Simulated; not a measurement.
# Zr2AlN: from a guess to a relaxed structure, part 4 of 4

The task: take a trial cell of Zr2AlN to zero force and stress.

DFT PBE, scalar-relativistic, plane waves, PAW. The steps go on from the part before.

## 6. Full relaxation

The end of the coarse run is made exact in the group found at a tolerance of 0.06 Å and reduced to its primitive cell.

input.yaml

```yaml
crystal:
  lattice:
    - [2.4978776432, -5.2086038043, 0.0]
    - [2.4978776432, 5.2086038043, 0.0]
    - [0.0, 0.0, 3.1679318984]
  atoms:
    - { symbol: Zr, position: [0.6877939885, 0.3122060115, 0.0] }
    - { symbol: Zr, position: [0.3122060115, 0.6877939885, 0.0] }
    - { symbol: Al, position: [0.0, 0.0, 0.0] }
    - { symbol: "N", position: [0.5, 0.5, 0.0] }
basis:
  ecutwfc: 420
kpoints:
  mp_grid: { grid: [10, 10, 14] }
hamiltonian:
  xc: pbe
scf:
  occupations: { method: gaussian, width: 0.1 }
output:
  forces: true
  stress: true
  eigenvalues: true
relax:
  adjacent_minimum: "off"
  f_tol: 0.01
  max_steps: 80
  cell: { stress_tol: 0.05 }
```

Launch:

```console
$ dft run input.yaml --threads 1 --pin off --max-ram 2560MiB --backend cpu --events-out ev --progress --plain --runs-dir out
```

Standard output:

```text
Warning: RAYON_NUM_THREADS=1 ignored (pool sized by the plan → 1); use --threads N
[... 10 set-up lines as earlier in the session ...]
Crystal: 4 atoms, lattice volume = 82.432 Å³
Basis set: ecut = 420 eV, 1591 PW (Γ), exchange–correlation on 80×80×48 points (8 copies of the dense FFT grid, shifted against one another)
Bands: 20, of which v1, the nominal top of the filled ones, is band 16 counted from 1 (15 counted from 0)
[... 1 set-up line as earlier in the session ...]
Space group: Cmmm (ITA 65), of the structure as read, at distance tolerance 4.4e-5 Å
k-points: 248 of 1400
[... 10 set-up lines as earlier in the session ...]
SCF iter   1: F=—  HF=-9288.325002 eV  |F-HF|=—  |Δ(HF+E_count)|=         —  Δρ=7.05e-3  dr2=3.75e-2  ethr=1.77e-3  ⟨swp⟩=5.1  Hψ=23017  notcnv=0
preconditioner: auto → Kerker (q_TF=auto, 2.330 Å⁻¹)  [metal: Δε(μ)=0.018 eV  Ē_g=5.236 eV  σ=0.100 eV  W_gap=0.10  n_scr=16 (ndim 8)  ℏωp=16.4 eV  f_vac=0.000  D(μ)=3.03/eV (n_scr^D=28)]
SCF iter   2: F=—  HF=-9288.321346 eV  |F-HF|=—  |Δ(HF+E_count)|=   3.66e-3  Δρ=3.92e-3  dr2=1.34e-2  ethr=1.17e-4  ⟨swp⟩=1.0  Hψ=6944  notcnv=0
SCF iter   3: F=—  HF=-9288.319062 eV  |F-HF|=—  |Δ(HF+E_count)|=   2.28e-3  Δρ=5.80e-4  dr2=4.71e-4  ethr=4.19e-5  ⟨swp⟩=2.5  Hψ=7165  notcnv=0
SCF iter   4: F=—  HF=-9288.319037 eV  |F-HF|=—  |Δ(HF+E_count)|=   2.52e-5  Δρ=5.56e-4  dr2=2.99e-4  ethr=1.47e-6  ⟨swp⟩=2.0  Hψ=6882  notcnv=0
SCF iter   5: F=—  HF=-9288.318984 eV  |F-HF|=—  |Δ(HF+E_count)|=   5.29e-5  Δρ=7.82e-5  dr2=9.96e-6  ethr=9.34e-7  ⟨swp⟩=2.0  Hψ=6456  notcnv=0
SCF iter   6: F=—  HF=-9288.318974 eV  |F-HF|=—  |Δ(HF+E_count)|=   1.04e-5  Δρ=3.16e-5  dr2=1.65e-6  ethr=3.11e-8  ⟨swp⟩=2.2  Hψ=6439  notcnv=0
SCF iter   7: F=—  HF=-9288.318973 eV  |F-HF|=—  |Δ(HF+E_count)|=   2.88e-7  Δρ=8.63e-6  dr2=1.18e-7  ethr=5.14e-9  ⟨swp⟩=2.2  Hψ=6558  notcnv=0
SCF iter   8: F=-9288.318973 eV  HF=-9288.318973 eV  |F-HF|=1.21e-9  |Δ(HF+E_count)|=   1.40e-9  Δρ=2.56e-6  dr2=7.84e-9  ethr=3.13e-10  ⟨swp⟩=3.9  Hψ=14773  notcnv=0
the search or the solves at the SCF's close seem to have found levels that the self-consistency loop had missed (the run counts 1). By its estimate they hold under 1e-12 electrons; where the run keeps them, the occupations were computed again with them
SCF 1 converged in 8 iterations: F = -9288.318973 eV  dr2 = 7.84e-9
relax step   1: F+E_penalty+E_count = -9288.31897334 eV  Δ(F+E_penalty+E_count) = +0.000e0 eV  max|allowed force component| = 1.792e-2 eV/Å  Δτ_max = 0.0000 Å  P = -0.082 GPa  Ω = 82.432 Å³  (8 SCF iters, dr2 threshold 1.00e-7 eV, accepted)
Crystal: 4 atoms, lattice volume = 82.406 Å³
Basis set: ecut = 420 eV, 1599 PW (Γ), exchange–correlation on 80×80×48 points (8 copies of the dense FFT grid, shifted against one another)
[... 2 set-up lines as earlier in the session ...]
iter 1 solved again at ethr=6.49e-6 eV; its pass at ethr=3.10e-3 eV (dr2=2.08e-3 eV) is discarded
SCF iter   1: F=—  HF=-9288.319956 eV  |F-HF|=—  |Δ(HF+E_count)|=         —  Δρ=1.57e-3  dr2=2.08e-3  ethr=6.49e-6  ⟨swp⟩=1.3  Hψ=29226  notcnv=0
preconditioner: auto → Kerker (q_TF=auto, 2.330 Å⁻¹)  [metal: Δε(μ)=0.008 eV  Ē_g=5.255 eV  σ=0.100 eV  W_gap=0.05  n_scr=16 (ndim 8)  ℏωp=16.4 eV  f_vac=0.000  D(μ)=3.13/eV (n_scr^D=28)]
SCF iter   2: F=—  HF=-9288.319657 eV  |F-HF|=—  |Δ(HF+E_count)|=   2.99e-4  Δρ=7.76e-4  dr2=4.47e-4  ethr=6.49e-6  ⟨swp⟩=2.0  Hψ=5972  notcnv=0
SCF iter   3: F=—  HF=-9288.319590 eV  |F-HF|=—  |Δ(HF+E_count)|=   6.68e-5  Δρ=3.71e-4  dr2=1.47e-4  ethr=1.40e-6  ⟨swp⟩=2.1  Hψ=6296  notcnv=0
SCF iter   4: F=—  HF=-9288.319550 eV  |F-HF|=—  |Δ(HF+E_count)|=   3.97e-5  Δρ=5.95e-5  dr2=3.56e-6  ethr=4.58e-7  ⟨swp⟩=2.1  Hψ=6352  notcnv=0
SCF iter   5: F=-9288.319550 eV  HF=-9288.319550 eV  |F-HF|=1.40e-7  |Δ(HF+E_count)|=   5.25e-7  Δρ=1.43e-5  dr2=3.13e-7  ethr=1.25e-9  ⟨swp⟩=3.1  Hψ=20189  notcnv=0
SCF 2 converged in 5 iterations: F = -9288.319550 eV  dr2 = 3.13e-7
relax step   2: F+E_penalty+E_count = -9288.31954978 eV  Δ(F+E_penalty+E_count) = -5.764e-4 eV  max|allowed force component| = 6.034e-2 eV/Å  Δτ_max = 0.0120 Å  P = -0.095 GPa  Ω = 82.406 Å³  energy of the carried Pulay correction = +2.410e-5 eV  (5 SCF iters, dr2 threshold 4.00e-7 eV, accepted)
Crystal: 4 atoms, lattice volume = 82.243 Å³
iter 1 solved again at ethr=3.22e-6 eV; its pass at ethr=3.10e-3 eV (dr2=1.03e-3 eV) is discarded
SCF iter   1: F=—  HF=-9288.320347 eV  |F-HF|=—  |Δ(HF+E_count)|=         —  Δρ=8.50e-4  dr2=1.05e-3  ethr=3.22e-6  ⟨swp⟩=2.8  Hψ=28363  notcnv=0
preconditioner: auto → Kerker (q_TF=auto, 2.331 Å⁻¹)  [metal: Δε(μ)=0.006 eV  Ē_g=5.244 eV  σ=0.100 eV  W_gap=0.03  n_scr=16 (ndim 8)  ℏωp=16.4 eV  f_vac=0.000  D(μ)=3.09/eV (n_scr^D=28)]
SCF iter   2: F=—  HF=-9288.320206 eV  |F-HF|=—  |Δ(HF+E_count)|=   1.42e-4  Δρ=4.07e-4  dr2=1.48e-4  ethr=3.22e-6  ⟨swp⟩=2.0  Hψ=6039  notcnv=0
SCF iter   3: F=—  HF=-9288.320162 eV  |F-HF|=—  |Δ(HF+E_count)|=   4.31e-5  Δρ=1.96e-4  dr2=6.34e-5  ethr=4.64e-7  ⟨swp⟩=2.0  Hψ=6441  notcnv=0
SCF iter   4: F=—  HF=-9288.320150 eV  |F-HF|=—  |Δ(HF+E_count)|=   1.23e-5  Δρ=3.71e-5  dr2=1.93e-6  ethr=1.98e-7  ⟨swp⟩=2.0  Hψ=6362  notcnv=0
SCF iter   5: F=—  HF=-9288.320150 eV  |F-HF|=—  |Δ(HF+E_count)|=   5.24e-7  Δρ=1.32e-5  dr2=3.16e-7  ethr=6.02e-9  ⟨swp⟩=2.0  Hψ=6865  notcnv=0
SCF iter   6: F=-9288.320150 eV  HF=-9288.320150 eV  |F-HF|=3.32e-9  |Δ(HF+E_count)|=   3.38e-8  Δρ=3.59e-6  dr2=1.39e-8  ethr=7.11e-10  ⟨swp⟩=4.0  Hψ=15573  notcnv=0
SCF 3 converged in 6 iterations: F = -9288.320150 eV  dr2 = 1.39e-8
relax step   3: F+E_penalty+E_count = -9288.32014962 eV  Δ(F+E_penalty+E_count) = -5.998e-4 eV  max|allowed force component| = 2.970e-2 eV/Å  Δτ_max = 0.0049 Å  P = +0.008 GPa  Ω = 82.243 Å³  energy of the carried Pulay correction = +1.724e-4 eV  (6 SCF iters, dr2 threshold 2.28e-7 eV, accepted)
Crystal: 4 atoms, lattice volume = 82.245 Å³
iter 1 solved again at ethr=3.31e-6 eV; its pass at ethr=3.10e-3 eV (dr2=1.06e-3 eV) is discarded
SCF iter   1: F=—  HF=-9288.320288 eV  |F-HF|=—  |Δ(HF+E_count)|=         —  Δρ=8.92e-4  dr2=1.13e-3  ethr=3.31e-6  ⟨swp⟩=2.2  Hψ=27161  notcnv=0
preconditioner: auto → Kerker (q_TF=auto, 2.331 Å⁻¹)  [metal: Δε(μ)=0.004 eV  Ē_g=5.237 eV  σ=0.100 eV  W_gap=0.02  n_scr=16 (ndim 8)  ℏωp=16.4 eV  f_vac=0.000  D(μ)=3.08/eV (n_scr^D=28)]
SCF iter   2: F=—  HF=-9288.320136 eV  |F-HF|=—  |Δ(HF+E_count)|=   1.52e-4  Δρ=3.47e-4  dr2=9.26e-5  ethr=3.31e-6  ⟨swp⟩=2.0  Hψ=6516  notcnv=0
SCF iter   3: F=—  HF=-9288.320107 eV  |F-HF|=—  |Δ(HF+E_count)|=   2.85e-5  Δρ=1.56e-4  dr2=3.18e-5  ethr=2.89e-7  ⟨swp⟩=2.0  Hψ=6406  notcnv=0
SCF iter   4: F=—  HF=-9288.320102 eV  |F-HF|=—  |Δ(HF+E_count)|=   5.53e-6  Δρ=6.90e-5  dr2=7.02e-6  ethr=9.95e-8  ⟨swp⟩=1.0  Hψ=4969  notcnv=0
SCF iter   5: F=—  HF=-9288.320100 eV  |F-HF|=—  |Δ(HF+E_count)|=   1.50e-6  Δρ=1.43e-5  dr2=3.69e-7  ethr=2.19e-8  ⟨swp⟩=2.0  Hψ=5820  notcnv=0
SCF iter   6: F=-9288.320100 eV  HF=-9288.320100 eV  |F-HF|=5.35e-9  |Δ(HF+E_count)|=   7.47e-8  Δρ=2.07e-6  dr2=9.68e-9  ethr=1.72e-10  ⟨swp⟩=4.1  Hψ=17356  notcnv=0
SCF 4 converged in 6 iterations: F = -9288.320100 eV  dr2 = 9.68e-9
relax step   4: F+E_penalty+E_count = -9288.32010006 eV  Δ(F+E_penalty+E_count) = +4.956e-5 eV  max|allowed force component| = 5.569e-2 eV/Å  Δτ_max = 0.0023 Å  P = -0.213 GPa  Ω = 82.245 Å³  energy of the carried Pulay correction = +1.703e-4 eV  (6 SCF iters, dr2 threshold 5.51e-8 eV, rejected (line search))
Crystal: 4 atoms, lattice volume = 82.197 Å³
iter 1 solved again at ethr=9.35e-7 eV; its pass at ethr=3.10e-3 eV (dr2=2.99e-4 eV) is discarded
SCF iter   1: F=—  HF=-9288.320359 eV  |F-HF|=—  |Δ(HF+E_count)|=         —  Δρ=5.15e-4  dr2=3.22e-4  ethr=9.35e-7  ⟨swp⟩=2.7  Hψ=28274  notcnv=0
preconditioner: auto → Kerker (q_TF=auto, 2.331 Å⁻¹)  [metal: Δε(μ)=0.005 eV  Ē_g=5.253 eV  σ=0.100 eV  W_gap=0.03  n_scr=16 (ndim 8)  ℏωp=16.4 eV  f_vac=0.000  D(μ)=3.10/eV (n_scr^D=28)]
SCF iter   2: F=—  HF=-9288.320313 eV  |F-HF|=—  |Δ(HF+E_count)|=   4.64e-5  Δρ=1.86e-4  dr2=2.47e-5  ethr=9.35e-7  ⟨swp⟩=2.0  Hψ=6578  notcnv=0
SCF iter   3: F=—  HF=-9288.320295 eV  |F-HF|=—  |Δ(HF+E_count)|=   1.74e-5  Δρ=8.58e-5  dr2=6.29e-6  ethr=7.71e-8  ⟨swp⟩=2.0  Hψ=6654  notcnv=0
SCF iter   4: F=—  HF=-9288.320295 eV  |F-HF|=—  |Δ(HF+E_count)|=   7.95e-7  Δρ=1.55e-5  dr2=2.58e-7  ethr=1.96e-8  ⟨swp⟩=2.5  Hψ=7978  notcnv=0
SCF iter   5: F=—  HF=-9288.320294 eV  |F-HF|=—  |Δ(HF+E_count)|=   3.93e-7  Δρ=2.60e-6  dr2=9.96e-9  ethr=8.07e-10  ⟨swp⟩=2.7  Hψ=8054  notcnv=0
SCF iter   6: F=—  HF=-9288.320294 eV  |F-HF|=—  |Δ(HF+E_count)|=  8.28e-10  Δρ=4.66e-7  dr2=3.22e-10  ethr=3.11e-11  ⟨swp⟩=2.2  Hψ=6802  notcnv=0
SCF iter   7: F=—  HF=-9288.320294 eV  |F-HF|=—  |Δ(HF+E_count)|=  3.82e-11  Δρ=1.97e-7  dr2=8.23e-11  ethr=1.00e-12  ⟨swp⟩=4.0  Hψ=18009  notcnv=0
SCF iter   8: F=-9288.320294 eV  HF=-9288.320294 eV  |F-HF|=1.82e-12  |Δ(HF+E_count)|=  7.28e-12  Δρ=3.64e-8  dr2=2.42e-12  ethr=1.00e-12  ⟨swp⟩=4.0  Hψ=15431  notcnv=0
SCF 5 converged in 8 iterations: F = -9288.320294 eV  dr2 = 2.42e-12
relax step   5: F+E_penalty+E_count = -9288.32029424 eV  Δ(F+E_penalty+E_count) = -1.446e-4 eV  max|allowed force component| = 3.976e-3 eV/Å  Δτ_max = 0.0013 Å  P = -0.018 GPa  Ω = 82.197 Å³  energy of the carried Pulay correction = +2.140e-4 eV  (8 SCF iters, accepted)
Crystal: 4 atoms, lattice volume = 82.167 Å³
iter 1 solved again at ethr=3.48e-7 eV; its pass at ethr=3.10e-3 eV (dr2=1.11e-4 eV) is discarded
SCF iter   1: F=—  HF=-9288.320394 eV  |F-HF|=—  |Δ(HF+E_count)|=         —  Δρ=2.63e-4  dr2=1.30e-4  ethr=3.48e-7  ⟨swp⟩=2.0  Hψ=28791  notcnv=0
preconditioner: auto → Kerker (q_TF=auto, 2.331 Å⁻¹)  [metal: Δε(μ)=0.005 eV  Ē_g=5.250 eV  σ=0.100 eV  W_gap=0.03  n_scr=16 (ndim 8)  ℏωp=16.4 eV  f_vac=0.000  D(μ)=3.06/eV (n_scr^D=28)]
SCF iter   2: F=—  HF=-9288.320375 eV  |F-HF|=—  |Δ(HF+E_count)|=   1.88e-5  Δρ=1.35e-4  dr2=2.46e-5  ethr=3.48e-7  ⟨swp⟩=2.1  Hψ=5947  notcnv=0
SCF iter   3: F=—  HF=-9288.320358 eV  |F-HF|=—  |Δ(HF+E_count)|=   1.76e-5  Δρ=7.84e-5  dr2=1.08e-5  ethr=7.69e-8  ⟨swp⟩=2.0  Hψ=6536  notcnv=0
SCF iter   4: F=—  HF=-9288.320356 eV  |F-HF|=—  |Δ(HF+E_count)|=   1.59e-6  Δρ=1.70e-5  dr2=4.45e-7  ethr=3.37e-8  ⟨swp⟩=2.0  Hψ=6104  notcnv=0
SCF iter   5: F=—  HF=-9288.320356 eV  |F-HF|=—  |Δ(HF+E_count)|=   1.30e-7  Δρ=5.34e-6  dr2=4.03e-8  ethr=1.39e-9  ⟨swp⟩=2.0  Hψ=6883  notcnv=0
SCF iter   6: F=-9288.320356 eV  HF=-9288.320356 eV  |F-HF|=2.22e-10  |Δ(HF+E_count)|=   2.46e-9  Δρ=1.30e-6  dr2=1.97e-9  ethr=6.31e-11  ⟨swp⟩=4.0  Hψ=15538  notcnv=0
SCF 6 converged in 6 iterations: F = -9288.320356 eV  dr2 = 1.97e-9
relax step   6: F+E_penalty+E_count = -9288.32035582 eV  Δ(F+E_penalty+E_count) = -6.158e-5 eV  max|allowed force component| = 8.756e-4 eV/Å  Δτ_max = 0.0003 Å  P = -0.007 GPa  Ω = 82.167 Å³  energy of the carried Pulay correction = +2.410e-4 eV  (6 SCF iters, dr2 threshold 2.02e-8 eV, accepted)
Initial wavefunctions: pseudopotential atomic-orbital guess (no wavefunctions were taken with the density)
iter 1 solved again at ethr=6.34e-8 eV; its pass at ethr=3.10e-3 eV (dr2=2.03e-5 eV) is discarded
SCF iter   1: F=—  HF=-9288.320250 eV  |F-HF|=—  |Δ(HF+E_count)|=         —  Δρ=2.37e-5  dr2=4.76e-8  ethr=6.34e-8  ⟨swp⟩=3.0  Hψ=36513  notcnv=0
preconditioner: auto → Kerker (q_TF=auto, 2.331 Å⁻¹)  [metal: Δε(μ)=0.005 eV  Ē_g=5.252 eV  σ=0.100 eV  W_gap=0.03  n_scr=16 (ndim 8)  ℏωp=16.4 eV  f_vac=0.000  D(μ)=3.07/eV (n_scr^D=28)]
SCF iter   2: F=—  HF=-9288.320239 eV  |F-HF|=—  |Δ(HF+E_count)|=   1.12e-5  Δρ=1.29e-5  dr2=1.54e-8  ethr=1.49e-10  ⟨swp⟩=2.0  Hψ=8953  notcnv=0
SCF iter   3: F=—  HF=-9288.320239 eV  |F-HF|=—  |Δ(HF+E_count)|=   1.21e-7  Δρ=4.09e-6  dr2=4.82e-9  ethr=4.81e-11  ⟨swp⟩=2.0  Hψ=6521  notcnv=0
SCF iter   4: F=—  HF=-9288.320239 eV  |F-HF|=—  |Δ(HF+E_count)|=   1.02e-8  Δρ=4.34e-7  dr2=2.64e-10  ethr=1.51e-11  ⟨swp⟩=2.0  Hψ=6411  notcnv=0
SCF iter   5: F=—  HF=-9288.320239 eV  |F-HF|=—  |Δ(HF+E_count)|=  2.00e-11  Δρ=1.85e-7  dr2=6.72e-11  ethr=1.00e-12  ⟨swp⟩=1.0  Hψ=4965  notcnv=0
SCF iter   6: F=-9288.320239 eV  HF=-9288.320239 eV  |F-HF|=3.64e-12  |Δ(HF+E_count)|=    0.00e0  Δρ=5.09e-8  dr2=1.87e-12  ethr=1.00e-12  ⟨swp⟩=4.0  Hψ=15543  notcnv=0
SCF 7 converged in 6 iterations: F = -9288.320239 eV  dr2 = 1.87e-12
relax step   7: F+E_penalty+E_count = -9288.32023865 eV  Δ(F+E_penalty+E_count) = +1.172e-4 eV  max|allowed force component| = 6.322e-4 eV/Å  Δτ_max = 0.0000 Å  P = -0.009 GPa  Ω = 82.167 Å³  stress off target by 4.18e-2 GPa  SCF on the basis re-selected at this cell (its energy is not comparable with the rows above)  (6 SCF iters)
basis re-selected at this cell: Δ(F+E_penalty+E_count) = +1.172e-4 eV, ΔP = -0.002 GPa vs the last step (what re-selecting the basis moved, of the pressure what is left beyond the Pulay correction that the steps carried, after the strain that the cell walked since its last selection, with what the two solves' SCF thresholds leave and, on support functions, any second-order correction that the steps lacked; it is no measure of the basis error at this ecutwfc). This SCF's stress stands 4.18e-2 GPa from its target on what of the cell is left free (relax.cell.stress_tol is 5.00e-2 GPa) and its largest allowed force component is 6.32e-4 eV/Å (relax.f_tol is 1.00e-2 eV/Å): within both
SCF converged after 6 iterations
Free energy (F): -9288.320239 eV
Harris-Foulkes:  -9288.320239 eV  (|F-HF|=3.64e-12)
Internal energy: -9288.304906 eV  (E = F + TS)
E sigma→0 (E₀):  -9288.312572 eV
Entropy (-TS):   -0.015333 eV (-3.833 meV/atom)
Fermi energy:    9.528827 eV
--- Per-component energies (eV) ---
  E_band       = -270.362173
  E_kinetic    = 817.282744
  E_local      = -2087.222141  (includes V_loc(G=0)·N_el)
  E_nonlocal   = 218.276512
  E_hartree    = 724.495421
  E_xc         = -420.839079
  E_vxc        = -484.162748  (∫ρ·V_xc dr)
  E_paw        = -6502.528542  (= ΣΔE_a)
  E_vpaw       = -183.527512  (= ΣTr[D̂ρ^β])
  E_aug_tail   = 0.000140  (compensation charges beyond the density's cutoff)
  E_ewald      = -2037.769960
  E_smearing   = -0.015333  (= −TS)
  E_closure    = -0.000000  (closes the sum)
  Σ components = -9288.320239   (vs F -9288.320239, Δ=0.00e0)
--- Forces (eV/Å), atoms counted from 1 ---
  atom   1  Zr     0.00000000    -0.00063224     0.00000000
  atom   2  Zr     0.00000000     0.00063224     0.00000000
  atom   3  Al    -0.00000000     0.00000000     0.00000000
  atom   4  N     -0.00000000     0.00000000     0.00000000
  max |Σ_I F_I| component: 1.08e-19 eV/Å
--- Stress (GPa, compression-positive) ---
       -0.032781       0.000000       0.000000
        0.000000       0.041769       0.000000
        0.000000       0.000000      -0.035531
  P = ⅓ Tr σ = -0.0088 GPa (-0.088 kbar)
--- Band table (eV; the first three rows and the last of 248) ---
  k-point 0: bands = ["-39.0438", "-38.8311", "-17.7016", "-17.4262", "-17.0979", "-16.7895", "-16.6141", "-16.5211", "-3.8818", "4.0936", "4.8869", "5.8246", "7.8415", "7.8597", "8.0456", "9.4571", "9.6714", "10.1357", "11.5476", "12.9099"]
  k-point 1: bands = ["-39.0411", "-38.8285", "-17.6979", "-17.4229", "-17.0950", "-16.8195", "-16.6409", "-16.5187", "-3.8627", "4.1614", "4.9167", "5.8387", "7.8213", "7.8985", "8.0391", "9.6310", "9.7316", "10.1051", "11.1616", "12.8332"]
  k-point 2: bands = ["-39.0336", "-38.8215", "-17.6876", "-17.4134", "-17.0868", "-16.9025", "-16.7156", "-16.5121", "-3.8085", "4.3592", "5.0027", "5.8779", "7.4361", "8.0138", "8.4052", "9.8685", "9.8912", "10.1353", "10.6855", "12.4132"]
  k-point 247: bands = ["-38.9866", "-38.7826", "-17.6338", "-17.3584", "-17.2208", "-17.1808", "-17.1451", "-16.4636", "-3.4020", "5.0740", "5.5920", "5.9011", "6.7520", "7.8485", "8.7368", "9.1642", "9.6751", "11.4949", "11.7595", "11.9660"]
--- Relaxed structure (6 steps of the walk, 5 accepted, 1 SCFs on fresh bases) ---
  F+E_penalty+E_count = -9288.32023865 eV   max|allowed force component| = 6.322e-4 eV/Å   (the final SCF, on the basis selected at the relaxed cell)
  cell:  # Å, volume = 82.1675 Å³
    - [2.480247035977797, -5.228651252090357, 0.0]
    - [2.480247035977797, 5.228651252090357, 0.0]
    - [0.0, 0.0, 3.1680016451445745]
  atoms:
    - { symbol: Zr, position: [0.6872667411217188, 0.31273325887828124, 0.0] }
    - { symbol: Zr, position: [0.31273325887828124, 0.6872667411217188, 0.0] }
    - { symbol: Al, position: [-4.1631201497431364e-20, 4.1631201497431364e-20, 0.0] }
    - { symbol: N, position: [0.5, 0.5, 0.0] }
```

Wall time 2.3 min (1 thread of Arm Neoverse V2, shared host); peak memory 0.62 GiB.

Relaxation path:

```csv
step,E - E(step 1) (eV/cell),largest force component (eV/Å),pressure (GPa),volume (Å³)
1,0.0000,0.0179,-0.08,82.43
2,-0.0006,0.0603,-0.10,82.41
3,-0.0012,0.0297,0.01,82.24
4,-0.0011,0.0557,-0.21,82.25
5,-0.0013,0.0040,-0.02,82.20
6,-0.0014,0.0009,-0.01,82.17
7,-0.0013,0.0006,-0.01,82.17
```

Step 1 is the start. Step 7 repeats the geometry before it on a plane-wave basis chosen anew for that cell, so its energy need not be comparable with the rows above. Step 4 was tried and not accepted.

Lengths and angles in the start's conventional setting:

|  | before | after | change |
| --- | --- | --- | --- |
| a (Å) | 4.996 | 4.960 | -0.7 % |
| b (Å) | 10.417 | 10.457 | +0.4 % |
| c (Å) | 3.168 | 3.168 | 0.0 % |
| volume (Å³/atom) | 20.61 | 20.54 | -0.3 % |
| shortest distance (Å) | 1.956 | 1.958 | +0.1 % |
| space group (0.01 Å) | Cmmm | Cmmm | same |

The run keeps the 8 symmetry operations of the start, so it could not have lowered the symmetry.

## 7. Variant: mp_grid.shift [0.5, 0.5, 0.5], eigensolver.kind davidson, accuracy high

input.yaml

```yaml
crystal:
  lattice:
    - [2.480247036, -5.2286512521, 0.0]
    - [2.480247036, 5.2286512521, 0.0]
    - [0.0, 0.0, 3.1680016451]
  atoms:
    - { symbol: Zr, position: [0.6872667411, 0.3127332589, 0.0] }
    - { symbol: Zr, position: [0.3127332589, 0.6872667411, 0.0] }
    - { symbol: Al, position: [0.0, 0.0, 0.0] }
    - { symbol: "N", position: [0.5, 0.5, 0.0] }
basis:
  ecutwfc: 420
kpoints:
  mp_grid: { grid: [10, 10, 14], shift: [0.5, 0.5, 0.5] }
hamiltonian:
  xc: pbe
scf:
  occupations: { method: gaussian, width: 0.1 }
  eigensolver: { kind: davidson }
output:
  forces: true
  eigenvalues: true
  stress: true
accuracy: high
```

Launch:

```console
$ dft run input.yaml --threads 1 --pin off --max-ram 2560MiB --backend cpu --events-out ev --progress --plain --runs-dir out
```

Standard output (excerpt; [...] marks lines left out):

```text
Warning: RAYON_NUM_THREADS=1 ignored (pool sized by the plan → 1); use --threads N
[...]
[... 5 set-up lines as earlier in the session ...]
[...]
Crystal: 4 atoms, lattice volume = 82.167 Å³
[...]
--- Stress (GPa, compression-positive) ---
        0.004081       0.000000       0.000000
        0.000000       0.022680       0.000000
        0.000000       0.000000      -0.020903
  P = ⅓ Tr σ = 0.0020 GPa (0.020 kbar)
--- Band table (eV; the first three rows and the last of 210) ---
  k-point 0: bands = ["-39.0409", "-38.8385", "-17.6952", "-17.4358", "-17.0816", "-16.7972", "-16.6293", "-16.5387", "-3.8659", "3.8973", "5.1271", "5.8287", "7.8500", "7.9126", "8.0339", "9.4085", "9.7661", "10.1893", "11.4465", "12.7607"]
[...]
```

It took 28 s on 1 thread of Arm Neoverse V2, shared host; peak memory 0.49 GiB.

| run | ending | energy change | pressure (GPa) | gap (eV) | force (eV/Å) | cycles | time |
| --- | --- | --- | --- | --- | --- | --- | --- |
| step 6 | converged | 0 | 0.0 | 0.00 | 0.00 | - | 2.3 min |
| variant | converged | +0.2 meV/atom | 0.0 | 0.00 | 0.00 | 11 | 28 s |

Changing the k-point mesh, solver and accuracy level hardly moves the energy: +0.2 meV/atom.

## 8. What came out

This closing draws on all 4 parts. Changes of volume or cell count from the first structure of part 1.

| quantity | value |
| --- | --- |
| symmetry at the end (tolerance 0.05 Å) | space group Cmmm (No. 65) |
| conventional cell | a = 4.960 Å, b = 10.457 Å, c = 3.168 Å, α = 90.00°, β = 90.00°, γ = 90.00° |
| volume | 20.54 Å³/atom |
| energy over the elements (uncorrected; H, N, O, F and Cl as molecules) | +0.22 eV/atom |
| gap on the mesh | none (metal) |

The space group Cmmm (No. 65) is kept, and the volume per atom grows by 20.8 % from the first guess. The formation energy is positive, so the separate elements lie lower. No finished test with a distortion of lower symmetry is shown, so the end may be a saddle point. Where forces pass 15 eV/Å atoms stand far too close, the PAW spheres overlap strongly and those numbers are rough. Other magnetic orders were not searched.
